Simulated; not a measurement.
# Mg5Cd: the cost of one run

All numbers are computed with an electronic-structure code, driven from Python. Level of theory: DFT r2SCAN, plane waves, PAW.

## (1) The system

Symmetry: R32, No. 155, trigonal system. Conventional cell: a = 5.439 Å, b = 5.439 Å, c = 15.292 Å, α = 90.00°, β = 90.00°, γ = 120.00°. Mg (site symmetry 2) is surrounded by 10 Mg at 3.12 to 3.18 Å and 2 Cd at 3.12 Å. Mg (site symmetry 3) has 9 Mg at 3.12 to 3.14 Å and 3 Cd at 3.14 Å in its first shell of neighbours. Around Cd (site symmetry 32) lie 12 Mg at 3.12 to 3.14 Å.

The script holds or builds the structure itself.

## (2) The code

Contents of mg5cd.py:

```python
import warnings

import dft


def main() -> None:
    warnings.simplefilter("ignore", dft.DeckWarning)

    xtal = (
        dft.Lattice.from_parameters(5.9869, 5.9869, 5.9869, alpha=54.03338, beta=54.03338, gamma=54.03338)
        .atom("Mg", (0.66204208, 0.0, 0.33795792))
        .atom("Mg", (0.16672645, 0.16672645, 0.16672645))
        .atom("Mg", (0.0, 0.33795792, 0.66204208))
        .atom("Mg", (0.33795792, 0.66204208, 0.0))
        .atom("Mg", (0.83327355, 0.83327355, 0.83327355))
        .atom("Cd", (0.5, 0.5, 0.5))
    )

    job = (
        xtal.calculation()
        .functional(dft.Functional.R2SCAN)
        .kpoints(spacing=0.32)
        .occupations("fermi_dirac", width=0.1)
    )

    rows = []
    for value in [300, 375, 450, 525, 600, 675]:
        r = job.basis(value).run().report
        rows.append((value, r["free_energy_ev"] / len(r["lattice"]["sites"]), r["n_iterations"], r["n_pw"]))

    print(" cutoff (eV)   F/atom (eV)    iterations   plane waves")
    for row in rows:
        print(f"{str(row[0]):>12s}  {row[1]:12.5f}  {row[2]:12d}  {row[3]:12d}")

    for row in rows[:-1]:
        shift = 1000 * (row[1] - rows[-1][1])
        print(f"{row[0]}: {shift:+.2f} meV/atom" + ("  (within 5 meV)" if abs(shift) < 5 else ""))


if __name__ == "__main__":
    main()
```

## (3) The input behind the calls

The engine receives this input (first run):

```yaml
crystal:
  lattice:
    a: 5.9869
    b: 5.9869
    c: 5.9869
    alpha: 54.03338
    beta: 54.03338
    gamma: 54.03338
  atoms:
    - { symbol: Mg, position: [0.66204208, 0.0, 0.33795792] }
    - { symbol: Mg, position: [0.16672645, 0.16672645, 0.16672645] }
    - { symbol: Mg, position: [0.0, 0.33795792, 0.66204208] }
    - { symbol: Mg, position: [0.33795792, 0.66204208, 0.0] }
    - { symbol: Mg, position: [0.83327355, 0.83327355, 0.83327355] }
    - { symbol: Cd, position: [0.5, 0.5, 0.5] }
basis:
  ecutwfc: 300.0
kpoints:
  mp_grid:
    kspacing: 0.32
hamiltonian:
  xc: r2scan
scf:
  occupations:
    method: fermi_dirac
    width: 0.1
```

## (4) The run

Started as:

```console
> python mg5cd.py
```

Q: Estimate wall time and peak memory on 1 thread of Arm Neoverse V2, shared host.

About 93 s, with a peak of 0.94 GiB.
